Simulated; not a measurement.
# AgBr: levels of theory, part 2 of 2

Aim: for AgBr, compare levels of theory; the runs are relaxing the atoms and harmonic vibrations.

DFT PBE, Gaussian basis def2-SVP, and further levels as typed in the inputs. The steps go on from the part before.

## 14. Relaxing the atoms: wB97X-V, Gaussian basis def2-TZVPP

input.yaml reads:

```yaml
relax:
  f_tol: 0.001
  max_steps: 200
crystal:
  periodic: [false, false, false]
  atoms:
    - { symbol: Ag, position_ang: [0.0, 0.0, 0.0] }
    - { symbol: Br, position_ang: [0.0, 0.0, 2.39] }
basis:
  gaussian: { orbitals: def2-TZVPP }
hamiltonian:
  xc: { name: wB97X-V }
```

The run is started by

```console
dft run input.yaml --threads 8 --pin off --max-ram 14336MiB --backend cpu --events-out ev --progress --plain --runs-dir out
```

Log (excerpt; [...] marks lines left out):

```text
Warning: RAYON_NUM_THREADS=8 ignored (pool sized by the plan → 8); use --threads N
[...]
Functional definition: wB97X-V
[...]
      + integral(e_c_pw_opposite_spin*poly(b97_u_opposite, cos0, cos1)) + vv10(b, c)
775 factors; their error is unknown
129 factors; integrals over basis functions are off by at most 4.9e-5 eV
[...]
reference -74040.05712900 eV, -2720.9219133373 hartree; 27, 27 occupied and 77, 77 virtual orbitals, 775 factors
Total energy: -74040.05712900 eV, -2720.9219133373 hartree
Atom 0 at    -0.000000    -0.000000    -0.010426 Å, force    -0.000000     0.000000    -0.000131 eV/Å
Atom 1 at     0.000000     0.000000     2.400426 Å, force    -0.000000    -0.000000     0.000131 eV/Å
Dipole moment:    -0.000000     0.000000    -1.237141 e Å
```

Wall time 5.8 s (8 threads of AMD EPYC 7R13 (Zen 3), shared host); peak memory 0.28 GiB.

Relaxation path:

```csv
step,energy from step 1 (eV),largest force component (eV/Å)
1,0.0000,0.2218
2,-0.0023,0.0245
3,-0.0023,0.0001
```

Step 1 is the start.

Before: Bond lengths: Ag1–Br2 2.390 Å.

After: Bond lengths: Ag1–Br2 2.411 Å.

## 15. Harmonic vibrations

It takes the final geometry of step 14.

input.yaml reads:

```yaml
crystal:
  periodic: [false, false, false]
  atoms:
    - { symbol: Ag, position_ang: [0.0, 0.0, -0.01042634] }
    - { symbol: Br, position_ang: [0.0, 0.0, 2.40042634] }
basis:
  gaussian: { orbitals: def2-TZVPP }
hamiltonian:
  xc: { name: wB97X-V }
phonons: {}
```

The run is started by

```console
dft run input.yaml --threads 8 --pin off --max-ram 14336MiB --backend cpu --events-out ev --progress --plain --runs-dir out
```

Log (excerpt; [...] marks lines left out):

```text
Warning: RAYON_NUM_THREADS=8 ignored (pool sized by the plan → 8); use --threads N
[...]
[... 1 set-up line as earlier in the session ...]
[...]
      + integral(e_c_pw_opposite_spin*poly(b97_u_opposite, cos0, cos1)) + vv10(b, c)
775 factors; their error is unknown
129 factors; integrals over basis functions are off by at most 5.0e-5 eV
[...]
reference -74040.05709690 eV, -2720.9219121578 hartree; 27, 27 occupied and 77, 77 virtual orbitals, 775 factors
Total energy: -74040.05712900 eV, -2720.9219133373 hartree
Atom 0 at     0.000000     0.000000    -0.010426 Å, force    -0.000000     0.000000    -0.000131 eV/Å
Atom 1 at     0.000000     0.000000     2.400426 Å, force    -0.000000    -0.000000     0.000131 eV/Å
Dipole moment:    -0.000000    -0.000000    -1.237141 e Å
Vibrations: 245.64 cm⁻¹, zero-point energy 0.015228 eV
```

Wall time 12 s (8 threads of AMD EPYC 7R13 (Zen 3), shared host); peak memory 0.27 GiB.

Harmonic frequencies from the force constants, with rigid motions projected out (i: imaginary):

```tsv
mode	cm⁻¹
1	247
```

## 16. Relaxing the atoms: MP2 on Hartree-Fock, Gaussian basis def2-TZVPP

input.yaml reads:

```yaml
relax:
  f_tol: 0.001
  max_steps: 200
crystal:
  periodic: [false, false, false]
  atoms:
    - { symbol: Ag, position_ang: [0.0, 0.0, 0.0] }
    - { symbol: Br, position_ang: [0.0, 0.0, 2.39] }
basis:
  gaussian: { orbitals: def2-TZVPP }
hamiltonian:
  xc: hf
correlation:
  method: mp2
```

The run is started by

```console
dft run input.yaml --threads 8 --pin off --max-ram 14336MiB --backend cpu --events-out ev --progress --plain --runs-dir out
```

Log (excerpt; [...] marks lines left out):

```text
Warning: RAYON_NUM_THREADS=8 ignored (pool sized by the plan → 8); use --threads N
[...]
[... 1 set-up line as earlier in the session ...]
[...]
779 factors; integrals over basis functions are off by at most 3.1e-4 eV
[...]
mean field -73976.55849246 eV, -2718.5883814855 hartree, gradient 7.3e-6 eV, S^2 0.000000; 0 other end points of the search recorded, 0 dependent functions left out
[...]
reference -73976.53369492 eV, -2718.5874701928 hartree; 18, 18 occupied and 77, 77 virtual orbitals, 779 factors
second order -25.45387938 eV of doubles, -0.00000000 eV of singles
[...]
Total energy: -74001.98757430 eV, -2719.5228830069 hartree
Atom 0 at     0.000000    -0.000000     0.009556 Å, force    -0.000000     0.000000     0.000010 eV/Å
Atom 1 at    -0.000000     0.000000     2.380444 Å, force     0.000000    -0.000000    -0.000010 eV/Å
Dipole moment:    -0.000000    -0.000000    -1.188124 e Å
Checks for a lower state left out: cluster_reference
```

Run time: 4.5 s. Hardware: 8 threads of AMD EPYC 7R13 (Zen 3), shared host; peak memory 0.23 GiB.

The steps of the relaxation:

| step | E - E(step 1) (eV) | largest force component (eV/Å) |
| --- | --- | --- |
| 1 | 0.0000 | 0.1999 |
| 2 | -0.0019 | 0.0205 |
| 3 | -0.0019 | 0.0000 |

Step 1 is the start.

Before: Bond lengths: Ag1–Br2 2.390 Å.

After: Bond lengths: Ag1–Br2 2.371 Å.

## 17. Harmonic vibrations

It takes the final geometry of step 16.

input.yaml reads:

```yaml
crystal:
  periodic: [false, false, false]
  atoms:
    - { symbol: Ag, position_ang: [0.0, 0.0, 0.00955603] }
    - { symbol: Br, position_ang: [0.0, 0.0, 2.38044397] }
basis:
  gaussian: { orbitals: def2-TZVPP }
hamiltonian:
  xc: hf
correlation:
  method: mp2
phonons: {}
```

The run is started by

```console
dft run input.yaml --threads 8 --pin off --max-ram 14336MiB --backend cpu --events-out ev --progress --plain --runs-dir out
```

Log (excerpt; [...] marks lines left out):

```text
Warning: RAYON_NUM_THREADS=8 ignored (pool sized by the plan → 8); use --threads N
[...]
[... 1 set-up line as earlier in the session ...]
[...]
779 factors; integrals over basis functions are off by at most 3.0e-4 eV
[...]
mean field -73976.53369489 eV, -2718.5874701918 hartree, gradient 7.3e-6 eV, S^2 0.000000; 0 other end points of the search recorded, 0 dependent functions left out
[...]
second order -25.45744866 eV of doubles, -0.00000000 eV of singles
[...]
Total energy: -74001.98757424 eV, -2719.5228830044 hartree
Atom 0 at     0.000000     0.000000     0.009556 Å, force    -0.000000    -0.000000     0.000010 eV/Å
Atom 1 at     0.000000     0.000000     2.380444 Å, force     0.000000     0.000000    -0.000010 eV/Å
Dipole moment:     0.000000     0.000000    -1.188124 e Å
Vibrations: 254.07 cm⁻¹, zero-point energy 0.015750 eV
Checks for a lower state left out: cluster_reference
```

Run time: 14 s. Hardware: 8 threads of AMD EPYC 7R13 (Zen 3), shared host; peak memory 0.23 GiB.

Harmonic frequencies from the force constants, with rigid motions projected out (i: imaginary):

```tsv
mode	cm⁻¹
1	255
```

## 18. Summary of results

The summary covers parts 1 to 2.

```
step                                           level  energy above the lowest (eV)  charge  2S+1 typed  ⟨S²⟩  dipole (D)  bond (Å)   time
   2                    PBE, Gaussian basis def2-SVP                         0.000       0           1  0.00        4.42     2.419  1.1 s
   3                    PBE, Gaussian basis def2-SVP                         0.000       0           1  0.00        4.42     2.419  2.4 s
   4         Hartree-Fock, Gaussian basis def2-TZVPP                         0.000       0           1  0.00        7.39     2.504  2.7 s
   5         Hartree-Fock, Gaussian basis def2-TZVPP                         0.000       0           1  0.00        7.39     2.504  5.4 s
   6                  PBE, Gaussian basis def2-TZVPP                         0.000       0           1  0.00        4.62     2.407  1.7 s
   7                  PBE, Gaussian basis def2-TZVPP                         0.000       0           1  0.00        4.62     2.407  3.9 s
   8               r2SCAN, Gaussian basis def2-TZVPP                         0.000       0           1  0.00        5.08     2.394  2.9 s
   9               r2SCAN, Gaussian basis def2-TZVPP                         0.000       0           1  0.00        5.08     2.394  5.9 s
  10                B3LYP, Gaussian basis def2-TZVPP                         0.000       0           1  0.00        5.16     2.432  2.7 s
  11                B3LYP, Gaussian basis def2-TZVPP                         0.000       0           1  0.00        5.16     2.432  6.2 s
  12                 PBE0, Gaussian basis def2-TZVPP                         0.000       0           1  0.00        5.40     2.407  2.5 s
  13                 PBE0, Gaussian basis def2-TZVPP                         0.000       0           1  0.00        5.40     2.407  6.7 s
  14              wB97X-V, Gaussian basis def2-TZVPP                         0.000       0           1  0.00        5.94     2.411  5.8 s
  15              wB97X-V, Gaussian basis def2-TZVPP                         0.000       0           1  0.00        5.94     2.411   12 s
  16  MP2 on Hartree-Fock, Gaussian basis def2-TZVPP                         0.000       0           1  0.00        5.71     2.371  4.5 s
  17  MP2 on Hartree-Fock, Gaussian basis def2-TZVPP                         0.000       0           1  0.00        5.71     2.371   14 s
```

Energies compare only among runs of one formula, size, charge, level and basis; each such set counts from its lowest member.

```
                      quantity     value
 harmonic frequencies (step 3)  240 cm⁻¹
    zero-point energy (step 3)  0.015 eV
 harmonic frequencies (step 5)  221 cm⁻¹
    zero-point energy (step 5)  0.014 eV
 harmonic frequencies (step 7)  237 cm⁻¹
    zero-point energy (step 7)  0.015 eV
 harmonic frequencies (step 9)  245 cm⁻¹
    zero-point energy (step 9)  0.015 eV
harmonic frequencies (step 11)  233 cm⁻¹
   zero-point energy (step 11)  0.014 eV
harmonic frequencies (step 13)  242 cm⁻¹
   zero-point energy (step 13)  0.015 eV
harmonic frequencies (step 15)  247 cm⁻¹
   zero-point energy (step 15)  0.015 eV
harmonic frequencies (step 17)  255 cm⁻¹
   zero-point energy (step 17)  0.016 eV
```

In words: In step 3 all modes are real: a minimum. In step 5 all modes are real: a minimum. In step 7 all modes are real: a minimum. In step 9 all modes are real: a minimum. In step 11 all modes are real: a minimum. In step 13 all modes are real: a minimum. In step 15 all modes are real: a minimum.
